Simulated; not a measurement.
# Ra2P (antiCdI2): a single-point run

The task is a single-point run on Ra2P (antiCdI2). The structure is shown as the input types it.

Method: DFT PBEsol, scalar-relativistic, plane waves, PAW.

### 1 Starting point

It takes space group P-3m1 (No. 164, trigonal). The conventional cell has a = 4.686 Å, b = 4.686 Å, c = 8.188 Å, α = 90.00°, β = 90.00°, γ = 120.00°. Ra (site symmetry 3m) is surrounded by 3 P at 3.23 Å. Around P (site symmetry -3m) lie 6 Ra at 3.23 Å.

Coordinates:

```xyz
3
Lattice="4.6858 0.0000 0.0000 -2.3429 4.0580 0.0000 0.0000 0.0000 8.1879" Properties=species:S:1:pos:R:3 pbc="T T T"
Ra    0.0000    2.7053    1.7637
Ra    2.3429    1.3527    6.4241
P     0.0000    0.0000    0.0000
```

### 2 Running it

Contents of input.yaml:

```yaml
crystal:
  lattice:
    - [4.6857724922, 0.0, 0.0]
    - [-2.3428862461, 4.0579980146, 0.0]
    - [0.0, 0.0, 8.1878512335]
  atoms:
    - { symbol: Ra, position: [0.3333333333333, 0.6666666666667, 0.2154083715] }
    - { symbol: Ra, position: [0.6666666666667, 0.3333333333333, 0.7845916285] }
    - { symbol: P, position: [0.0, 0.0, 0.0] }
basis:
  ecutwfc: 600
  ecutrho_ratio: 5
kpoints:
  mp_grid: { grid: [8, 8, 4], kspacing: 0.3 }
hamiltonian:
  xc: pbesol
scf:
  occupations: { method: gaussian, width: 0.05 }
  max_iter: 50
output:
  forces: true
  stress: true
```

Command:

```
> dft run input.yaml --threads 4 --pin off --max-ram 4096MiB --backend cpu --events-out ev --progress --plain --runs-dir out
```

What happens when this is run?

The run ended at the input check. The line that matters: «invalid value for `kpoints.mp_grid.kspacing`: mutually exclusive with `grid` — set one or the other»

Look at the input: kpoints.mp_grid.kspacing is 0.3. The mesh can't be built from what was typed.

Fix: delete kpoints.mp_grid.kspacing.

Time and hardware: the run behind this (3 atoms in its input) lasted 0.06 s of wall time on 4 threads of Intel Xeon Gold 6455B (Sapphire Rapids), with a peak memory of 0.09 GiB. The host was shared with other jobs. The program was a development build.
